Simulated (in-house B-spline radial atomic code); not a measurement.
# Ir⁶⁷⁺: binding energies from hole states

How much more does a second hole in Ir⁶⁷⁺ cost because of the first?

The numbers are computed with in-house B-spline radial atomic code version 1 (Dirac-Hartree-Fock, average of configuration, Fermi nucleus, basis-set limit), except any that are marked as measured or tabulated.

## Step 1: The system

| Quantity | Value |
| --- | --- |
| element | iridium (Z = 77) |
| charge | +67 |
| electrons | 10 |
| configuration | [He] 2s2 2p6 |
| Hamiltonian | Dirac-Coulomb |
| nucleus | Fermi, rms radius 5.403 fm |

Outer shells as boxes (Hund's rule):

[He] 2s2 2p6
```
[He] core
2s [↑↓]
2p [↑↓][↑↓][↑↓]
```

The run's settings:

```ini
Z = 77
electrons = 10.0
configuration = [He] 2s2 2p6
hamiltonian = dirac
method = hf
spin_polarised = False
nucleus = fermi
rms_radius = 5.4032
mass_number = 193
atomic_mass = 192.962923753
speed_of_light = 137.035999084
```

This reference run was done before. Its total energy is -12099.071859 hartree, and its levels are (the highest eight at most):

```
orbital  occupation  energy (eV)  <r> (bohr)
  1s1/2           2     -82745.7     0.01742
  2s1/2           2     -19276.9     0.07175
  2p1/2           2     -18766.5     0.05918
  2p3/2           4     -17076.6     0.06706
```

Single holes known from earlier runs (ΔSCF): 1s 82721.4 eV, 2p1/2 18762.1 eV, 2p3/2 17073.5 eV.

## Step 2: The 1s and 1s holes

The settings differ from step 1 so:

```diff
@@ -1,4 +1,4 @@
 Z = 77
-electrons = 10.0
-configuration = [He] 2s2 2p6
+electrons = 8.0
+configuration = 2s2 2p6
 hamiltonian = dirac
```

The program writes no log. Results of the run, from its result record (rounded, main fields):

```text
{
  "status": "converged",
  "scf [iteration, energy, orbital gradient]": [
    [1, -5943.16507046, 9.72],
    [2, -5966.05338961, 0.253],
    [3, -5966.06361415, 0.124],
    [4, -5966.06604959, 0.0605],
    [5, -5966.06681046, 0.00158],
    [6, -5966.06681092, 9.71e-06],
    [7, -5966.06681092, 3.07e-08]
  ],
  "energy [hartree]": {"total": -5966.06681092, "kinetic": 6874.69712757, "nuclear": -13210.962588, "coulomb": 449.278761697, "exact_exchange": -79.080112225},
  "breit [hartree]": {"gaunt": 2.543719, "retardation": -0.009639018, "frequency_dependence": 0.0001127337},
  "qed [hartree]": {"self_energy": 2.783116, "uehling": -0.4536931, "wichmann_kroll": 0.01912811},
  "recoil [hartree]": 0.01690898,
  "total_with_corrections [hartree]": -5961.16715798,
  "orbitals [hartree, bohr; first row names the columns]": [
    ["name", "occ", "eps", "<r>"],
    ["2s1/2", 2.0, -742.0163, 0.070365],
    ["2p1/2", 2.0, -730.56621, 0.05746],
    ["2p3/2", 4.0, -662.67578, 0.065389]
  ],
  "sum_r [bohr^k]": {"-1": 171.5764, "1": 0.5172083, "2": 0.0407295},
  "energy_minus_base [hartree]": 6133.00505,
  "energy_minus_base_with_corrections [hartree]": 6110.76522
}
```

Run time: 0.11 s. Hardware: 1 thread, shared host.

energy_minus_base is the energy less that of the reference run.

## Step 3: The 1s and 2p1/2 holes

In configurations, a minus sign after the shell means j = l − 1/2 and a plus sign j = l + 1/2; the count of electrons follows.

The settings differ from step 2 so:

```diff
@@ -2,3 +2,3 @@
 electrons = 8.0
-configuration = 2s2 2p6
+configuration = 1s1 2s2 2p-1 2p+4
 hamiltonian = dirac
```

Main fields:

```text
{
  "status": "converged",
  "scf [iteration, energy, orbital gradient]": [
    [1, -8331.73645269, 11.6],
    [2, -8349.31686483, 0.356],
    [3, -8349.3231453, 0.175],
    [4, -8349.32464655, 0.0857],
    [5, -8349.32511772, 0.00161],
    [6, -8349.32511796, 6.13e-06],
    [7, -8349.32511796, 2.36e-08]
  ],
  "energy [hartree]": {"total": -8349.32511796, "kinetic": 9709.84690941, "nuclear": -18458.6078681, "coulomb": 462.500774678, "exact_exchange": -63.0649339378},
  "breit [hartree]": {"gaunt": 4.908623, "retardation": -0.6280172, "frequency_dependence": -0.175977},
  "qed [hartree]": {"self_energy": 9.203708, "uehling": -1.777435, "wichmann_kroll": 0.07468984},
  "recoil [hartree]": 0.02012962,
  "total_with_corrections [hartree]": -8337.69939688,
  "orbitals [hartree, bohr; first row names the columns]": [
    ["name", "occ", "eps", "<r>"],
    ["1s1/2", 1.0, -3114.3097, 0.01736],
    ["2s1/2", 2.0, -737.59378, 0.070694],
    ["2p1/2", 1.0, -725.38498, 0.057907],
    ["2p3/2", 4.0, -658.75176, 0.065769]
  ],
  "sum_r [bohr^k]": {"-1": 239.7434, "1": 0.4797304, "2": 0.03744633},
  "energy_minus_base [hartree]": 3749.74674,
  "energy_minus_base_with_corrections [hartree]": 3734.23298
}
```

It took 0.13 s on 1 thread, shared host.

## Step 4: The 2p3/2 and 2p1/2 holes

The settings differ from step 3 so:

```diff
@@ -2,3 +2,3 @@
 electrons = 8.0
-configuration = 1s1 2s2 2p-1 2p+4
+configuration = 1s2 2s2 2p-1 2p+3
 hamiltonian = dirac
```

Main fields:

```text
{
  "status": "converged",
  "scf [iteration, energy, orbital gradient]": [
    [1, -10755.0212549, 10.0],
    [2, -10768.558459, 0.116],
    [3, -10768.5630163, 0.0567],
    [4, -10768.5641073, 0.0277],
    [5, -10768.5644505, 0.000701],
    [6, -10768.5644507, 5.1e-06],
    [7, -10768.5644507, 2.45e-08]
  ],
  "energy [hartree]": {"total": -10768.5644507, "kinetic": 12734.3012374, "nuclear": -23968.4269735, "coulomb": 568.68895833, "exact_exchange": -103.12767291},
  "breit [hartree]": {"gaunt": 13.0182, "retardation": -1.013146, "frequency_dependence": -0.2507582},
  "qed [hartree]": {"self_energy": 15.45763, "uehling": -3.094924, "wichmann_kroll": 0.1301468},
  "recoil [hartree]": 0.02485969,
  "total_with_corrections [hartree]": -10744.2924504,
  "orbitals [hartree, bohr; first row names the columns]": [
    ["name", "occ", "eps", "<r>"],
    ["1s1/2", 2.0, -3078.5506, 0.017398],
    ["2s1/2", 2.0, -732.38614, 0.071127],
    ["2p1/2", 1.0, -718.53589, 0.058447],
    ["2p3/2", 3.0, -654.19792, 0.066215]
  ],
  "sum_r [bohr^k]": {"-1": 311.3152, "1": 0.4341411, "2": 0.03304449},
  "energy_minus_base [hartree]": 1330.50741,
  "energy_minus_base_with_corrections [hartree]": 1327.63992
}
```

Run time: 0.13 s. Hardware: 1 thread, shared host.

## Step 5: Binding energies

| two holes | ΔSCF (eV) | less the two single holes (eV) |
| --- | --- | --- |
| 1s and 1s | 166887.6 | 1444.86 |
| 1s and 2p1/2 | 102035.8 | 552.38 |
| 2p3/2 and 2p1/2 | 36205.0 | 369.38 |

**Reading.** Two holes cost more than the sum of each, because the second electron leaves a more charged ion. The excess runs from 369.4 eV (2p3/2 and 2p1/2) to 1444.9 eV (1s and 1s); it tends to be largest where both holes are compact. Values are for the free ion, measured from the vacuum level.
